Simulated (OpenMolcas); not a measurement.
# Mn³⁺ with 4 ligands (chloride): CASSCF and CASPT2 levels and susceptibility

Aim: the ligand-field states of Mn³⁺ in this surrounding, its lowest levels with spin-orbit coupling and its magnetic susceptibility.

Method: state-averaged CASSCF and CASPT2, spin-orbit coupling by RASSI with atomic mean-field integrals. Code: OpenMolcas 26.06.

**1. What is computed**

- Species: Mn³⁺ (manganese, Z = 25, 22 electrons)
- Basis: ANO-RCC-VTZP [6s5p3d2f1g], 131 functions with the ligands
- Scalar Hamiltonian: DKH2, point nucleus
- Inactive shells: 1s 2s 2p 3s 3p of the metal, and all ligand shells
- Active space: 4 electrons in 5 orbitals (3d)
- Some configurations of this space: 3d⁴
- Orbitals: optimised for each spin and parity, averaged over all roots

The outer shells:

3d4
```
3d [↑ ][↑ ][↑ ][↑ ][  ]
```

Mn³⁺ is taken with 4 ligands (chloride) in tetrahedron coordination (Td) at 2.38 Å. A charge of +0.25 e stands 3.2 Å behind each ligand. Ligand basis ANO-RCC-VDZP. The distances are assumed, not relaxed.

```xyz
5

Mn    0.0000    0.0000    0.0000
Cl    1.3741    1.3741    1.3741
Cl    1.3741   -1.3741   -1.3741
Cl   -1.3741    1.3741   -1.3741
Cl   -1.3741   -1.3741    1.3741
```

Each step is its own input file, run in one work folder so that later steps find the files of earlier ones. Labels, J, g values, rates, χT and fits are worked out afterwards by a script from the matrices that RASSI stores.

**2. Basis and integrals**

The input, a.inp:

```
&GATEWAY
Coord
5

Mn 0.0 0.0 0.0
Cl 1.374094 1.374094 1.374094
Cl 1.374094 -1.374094 -1.374094
Cl -1.374094 1.374094 -1.374094
Cl -1.374094 -1.374094 1.374094
Basis=Mn.ANO-RCC-VTZP,Cl.ANO-RCC-VDZP
Group=NoSym
NoMove
AngMom=0.0 0.0 0.0
AMFI
RICD
XField
4 Angstrom 0
3.221615 3.221615 3.221615 0.250000
3.221615 -3.221615 -3.221615 0.250000
-3.221615 3.221615 -3.221615 0.250000
-3.221615 -3.221615 3.221615 0.250000
&SEWARD
```

Command:

```
$ OMP_NUM_THREADS=1 MOLCAS_MEM=2457 MOLCAS_PROJECT=a pymolcas a.inp > a.log
```

What it wrote:

```text
Basis set label: MN.ANO-RCC...6S5P3D2F1G.

      Electronic valence basis set:
      ------------------
      Associated Effective Charge  25.000000 au
      Associated Actual Charge     25.000000 au
      Nuclear Model: Point charge

      Shell  nPrim  nBasis  Cartesian Spherical Contaminant
         s      21       6        X
         p      15       5        X
         d      10       3                 X
         f       6       2                 X
         g       4       1                 X
                  Relativistic Douglas-Kroll-Hess integrals:
                    - DKH order of Hamiltonian: 2
                    - DKH order of Properties : 0
                  Atomic mean-field integrals
```

**3. CASSCF: quintets, 5 roots**

The input, a.inp:

```
&RASSCF
FileOrb=start.orb
Symmetry=1
Spin=5
nActEl=4 0 0
Inactive=45
Ras2=5
CIRoot=5 5 1
SDav=5
CIMx=300
Iter=150 100
PrWF=0.3
OrbListing=Nothing
MaxOrb=0
LevShft=1.0
>>> COPY $Project.JobIph JOB001
```

start.orb holds start orbitals that the driver prepared beforehand, or those of the step before.

What it wrote (excerpt; [...] marks lines left out):

```text
[...]
      Number of active orbitals                  5
[...]
      Spin quantum number                      2.0
[...]
      Active orbitals                            5
[...]
      Number of CSFs                             5
      Number of root(s) required                 5
[...]
      Convergence after 17 iterations
[...]
      Natural orbitals and occupation numbers for root  1
      sym 1:   1.000000   1.000000   1.000000  -0.000000   1.000000
      Natural orbitals and occupation numbers for root  2
      sym 1:   1.000000   0.000000   1.000000   1.000000   1.000000
      Natural orbitals and occupation numbers for root  3
      sym 1:   0.000000   1.000000   1.000000   1.000000   1.000000
::    RASSCF root number  1 Total energy:  -3001.40434513
::    RASSCF root number  2 Total energy:  -3001.40434513
::    RASSCF root number  3 Total energy:  -3001.40434513
::    RASSCF root number  4 Total energy:  -3001.38308054
::    RASSCF root number  5 Total energy:  -3001.38308054
```

**4. CASSCF: triplets, 45 roots**

The input, a.inp:

```
&RASSCF
FileOrb=start.orb
Symmetry=1
Spin=3
nActEl=4 0 0
Inactive=45
Ras2=5
CIRoot=45 45 1
SDav=45
CIMx=300
Iter=150 100
PrWF=0.3
OrbListing=Nothing
MaxOrb=0
LevShft=1.0
>>> COPY $Project.JobIph JOB002
```

What it wrote (excerpt; [...] marks lines left out):

```text
[...]
      Number of active orbitals                  5
[...]
      Spin quantum number                      1.0
[...]
      Active orbitals                            5
[...]
      Number of CSFs                            45
      Number of root(s) required                45
[...]
      Convergence after 18 iterations
[...]
      Natural orbitals and occupation numbers for root  1
      sym 1:   0.146099   1.496325   0.440637   0.617052   1.299887
      Natural orbitals and occupation numbers for root  2
      sym 1:   0.146493   1.536463   0.405753   0.652106   1.259184
      Natural orbitals and occupation numbers for root  3
      sym 1:   0.717021   0.145952   0.343726   1.604245   1.189056
::    RASSCF root number  1 Total energy:  -3001.31698112
::    RASSCF root number  2 Total energy:  -3001.31698112
::    RASSCF root number  3 Total energy:  -3001.31698112
[...]
::    RASSCF root number 27 Total energy:  -3001.26439806
::    RASSCF root number 28 Total energy:  -3001.26048017
::    RASSCF root number 29 Total energy:  -3001.26048017
::    RASSCF root number 30 Total energy:  -3001.26048017
```

**5. Reference wave functions, singlets, 50 roots**

The input, a.inp:

```
&RASSCF
FileOrb=start.orb
Symmetry=1
Spin=1
nActEl=4 0 0
Inactive=45
Ras2=5
CIRoot=50 50 1
SDav=50
CIMx=300
Iter=150 100
PrWF=0.3
OrbListing=Nothing
MaxOrb=0
LevShft=1.0
>>> COPY $Project.JobIph JOB003
```

Command:

```
$ OMP_NUM_THREADS=1 MOLCAS_MEM=2457 MOLCAS_PROJECT=a pymolcas a.inp > a.log
```

What it wrote (excerpt; [...] marks lines left out):

```text
[...]
      Number of active orbitals                  5
[...]
      Spin quantum number                      0.0
[...]
      Active orbitals                            5
[...]
      Number of CSFs                            50
      Number of root(s) required                50
[...]
      Convergence after 14 iterations
[...]
      Natural orbitals and occupation numbers for root  1
      sym 1:   0.086317   0.086317   0.086317   1.870525   1.870525
      Natural orbitals and occupation numbers for root  2
      sym 1:   0.063627   0.691022   0.362203   1.286636   1.596512
      Natural orbitals and occupation numbers for root  3
      sym 1:   0.448208   0.064398   0.604215   1.367835   1.515344
::    RASSCF root number  1 Total energy:  -3001.28374238
::    RASSCF root number  2 Total energy:  -3001.27307635
::    RASSCF root number  3 Total energy:  -3001.27307635
[...]
::    RASSCF root number 27 Total energy:  -3001.20140391
::    RASSCF root number 28 Total energy:  -3001.20140391
::    RASSCF root number 29 Total energy:  -3001.18700579
::    RASSCF root number 30 Total energy:  -3001.18106213
```

**6. RASSI: spin-orbit coupling between the states**

The input, a.inp:

```
&RASSI
NrOfJobIphs=3 5 45 50
1 2 3 4 5
1 2 3 4 5 6 7 8 9 10 11 12 13 14 15 16 17 18 19 20 21 22 23 24 25 26 27
28 29 30 31 32 33 34 35 36 37 38 39 40 41 42 43 44 45
1 2 3 4 5 6 7 8 9 10 11 12 13 14 15 16 17 18 19 20 21 22 23 24 25 26 27
28 29 30 31 32 33 34 35 36 37 38 39 40 41 42 43 44 45 46 47 48 49 50
IphNames
JOB001
JOB002
JOB003
EJob
SpinOrbit
DIPRint=1.0
SOCoupling=1000.0
Subsets=2
Property=9
'ANGMOM' 1 'ANGMOM' 2 'ANGMOM' 3 'MLTPL  1' 1 'MLTPL  1' 2 'MLTPL  1' 3
'AMFI' 1 'AMFI' 2 'AMFI' 3
SOProperty=3
'ANGMOM' 1 'ANGMOM' 2 'ANGMOM' 3
```

Command:

```
$ OMP_NUM_THREADS=1 MOLCAS_MEM=2457 MOLCAS_PROJECT=a pymolcas a.inp > a.log
```

What it wrote (excerpt; [...] marks lines left out):

```text
SPIN-FREE ENERGIES:
  (Shifted by EMIN (a.u.) =      -3001.4043451281)
 SF State       Relative EMIN(au)   Rel lowest level(eV)    D:o, cm**(-1)
     1             0.0000000000        0.0000000000              0.0000
     2             0.0000000000        0.0000000000              0.0000
     3             0.0000000000        0.0000000000              0.0000
     4             0.0212645835        0.5786387947           4667.0366
     5             0.0212645835        0.5786387947           4667.0366
     6             0.0873640087        2.3772957839          19174.1836
     7             0.0873640087        2.3772957839          19174.1836
     8             0.0873640087        2.3772957839          19174.1836
     9             0.0941524369        2.5620183269          20664.0714
    10             0.0941524369        2.5620183269          20664.0714
[...]
Eigenvalues of complex Hamiltonian:
   -----------------------------------
  (Shifted by EMIN (a.u.) =      -3001.4043451281)
 SO State       Relative EMIN(au)   Rel lowest level(eV)    D:o, cm**(-1)
     1            -0.0009851459        0.0000000000              0.0000
     2            -0.0008756697        0.0029790000             24.0273
     3            -0.0008756697        0.0029790000             24.0273
     4            -0.0008756697        0.0029790000             24.0273
     5            -0.0007781869        0.0056316401             45.4222
     6            -0.0007781869        0.0056316401             45.4222
     7            -0.0007781869        0.0056316401             45.4222
     8             0.0001949772        0.0321127849            259.0071
     9             0.0001949772        0.0321127849            259.0071
    10             0.0002577521        0.0338209769            272.7846
    11             0.0002577521        0.0338209769            272.7846
[...]
```

These steps: 61 s of run time, 1 thread of Intel Xeon 6975P-C (Granite Rapids), shared host.

States without spin-orbit coupling:

```csv
state,degeneracy,E (cm-1)
5T2,3,0
5E,2,4667
3T1,3,19174
3T2,3,20664
3T1,3,22204
3E,2,23501
3T1,3,24901
3T2,3,25098
1A1,1,26469
3T1,3,27245
3T2,3,27257
3A2,1,27268
3E,2,28653
1T1,3,28810
3A1,1,30715
1T2,3,31159
3T1,3,31575
1E,2,32833
1A1,1,33480
1A2,1,34578
1T2,3,34600
3T2,3,34736
1T1,3,34873
1E,2,36905
```

With spin-orbit coupling:

```
E (cm-1)  Degeneracy  Label  2S+1
     0.0           1     A1     5
    24.0           3     T1     5
    45.4           3     T2     5
   259.0           2      E     5
   272.8           3     T1     5
   428.4           3     T2     5
    4873           1     A2     5
    4880           3     T2     5
    4887           2      E     5
    4893           3     T1     5
    4899           1     A1     5
   19070           1     A1     3
   19269           3     T1     3
   19454           2      E     3
   19477           3     T2     3
   20798           3     T1     3
   20840           2      E     3
   20906           3     T2     3
   20942           1     A2     3
   22347           3     T1     3
   22378           1     A1     3
   22388           2      E     3
   22393           3     T2     3
   23675           3     T2     3
```

The table of states holds 24 of 43 computed; the rest, higher up, is left out.

Powder χT (cm³ K/mol): 0.19 at 2 K, 0.47 at 5 K, 0.90 at 10 K, 1.37 at 20 K, 1.71 at 50 K, 1.94 at 100 K, 2.13 at 150 K, 2.28 at 200 K, 2.40 at 250 K, 2.50 at 300 K.

The orbitals of the open shell are 92 to 98 % metal; the Mulliken charge of the metal is +1.27 e.

**7. CASPT2: IPEA 0.25, imaginary shift 0.1 (closed shells correlated: 3s 3p of the metal, with ligand shells; the Frozen line counts the rest)**

The input, a.inp:

```
>>> COPY JOB001 $Project.JobIph
&CASPT2
Multistate=5 1 2 3 4 5
NoMult
Frozen=25
IPEA=0.25
Imaginary=0.1
MaxIter=60
WThr=0.0 0.3 0.05
PrWF=0.5
NoMix
>>> COPY JOB002 $Project.JobIph
&CASPT2
Multistate=45 1 2 3 4 5 6 7 8 9 10 11 12 13 14 15 16 17 18 19 20 21 22
23 24 25 26 27 28 29 30 31 32 33 34 35 36 37 38 39 40 41 42 43 44 45
NoMult
Frozen=25
IPEA=0.25
Imaginary=0.1
MaxIter=60
WThr=0.0 0.3 0.05
PrWF=0.5
NoMix
>>> COPY JOB003 $Project.JobIph
&CASPT2
Multistate=50 1 2 3 4 5 6 7 8 9 10 11 12 13 14 15 16 17 18 19 20 21 22
23 24 25 26 27 28 29 30 31 32 33 34 35 36 37 38 39 40 41 42 43 44 45 46
47 48 49 50
NoMult
Frozen=25
IPEA=0.25
Imaginary=0.1
MaxIter=60
WThr=0.0 0.3 0.05
PrWF=0.5
NoMix
```

What it wrote (excerpt; [...] marks lines left out):

```text
[...]
      Active orbitals                            5
[...]
      E2 (Variational):          -1.1075872109
      Total energy:           -3002.5119323390
[...]
::    CASPT2 Root  1     Total energy:  -3002.51193234
::    CASPT2 Root  2     Total energy:  -3002.51191349
[...]
::    CASPT2 Root 27     Total energy:  -3002.36308327
::    CASPT2 Root 28     Total energy:  -3002.36287311
::    CASPT2 Root 29     Total energy:  -3002.36703460
::    CASPT2 Root 30     Total energy:  -3002.35846484
```

This run: 9.5 min of run time, 1 thread of Intel Xeon 6975P-C (Granite Rapids), shared host.

SS-CASPT2: lowest energy less the reference's lowest, -1.1076 hartree; reference weights 0.673 to 0.724.

States without spin-orbit coupling:

```csv
state,degeneracy,E (cm-1)
5T2,3,0
5E,2,6589
3T1,3,11355
3T2,3,13382
3T1,3,14418
1A1,1,14580
3T2,3,15868
1T1,3,16233
3E,2,16349
3T1,3,16801
3T2,3,19101
1T2,3,19193
3A2,1,19197
1A1,1,20110
1E,2,20298
3T1,3,20593
3E,2,21501
1T1,3,22748
1T2,3,23125
3A1,1,23214
3T2,3,23234
1A2,1,23657
1T2,3,26079
1E,2,26895
```

With spin-orbit coupling:

| E (cm-1) | Degeneracy | Label | 2S+1 |
| --- | --- | --- | --- |
| 0 | 1 | A1 | 5 |
| 23 | 3 | T1 | 5 |
| 44 | 3 | T2 | 5 |
| 260 | 2 | E | 5 |
| 270 | 3 | T1 | 5 |
| 430 | 3 | T2 | 5 |
| 6790 | 1 | A2 | 5 |
| 6790 | 3 | T2 | 5 |
| 6790 | 2 | E | 5 |
| 6800 | 3 | T1 | 5 |
| 6800 | 1 | A1 | 5 |
| 11200 | 1 | A1 | 3 |
| 11460 | 3 | T1 | 3 |
| 11640 | 2 | E | 3 |
| 11660 | 3 | T2 | 3 |
| 13490 | 3 | T1 | 3 |
| 13550 | 2 | E | 3 |
| 13620 | 3 | T2 | 3 |
| 13650 | 1 | A2 | 3 |
| 14510 | 3 | T1 | 3 |
| 14540 | 1 | A1 | 3 |
| 14580 | 2 | E | 3 |
| 14600 | 3 | T2 | 3 |
| 14940 | 1 | A1 | 1 |

Powder χT (cm³ K/mol): 0.20 at 2 K, 0.50 at 5 K, 0.94 at 10 K, 1.41 at 20 K, 1.74 at 50 K, 1.97 at 100 K, 2.15 at 150 K, 2.31 at 200 K, 2.43 at 250 K, 2.52 at 300 K.

(Continued in part 2 of 2.)
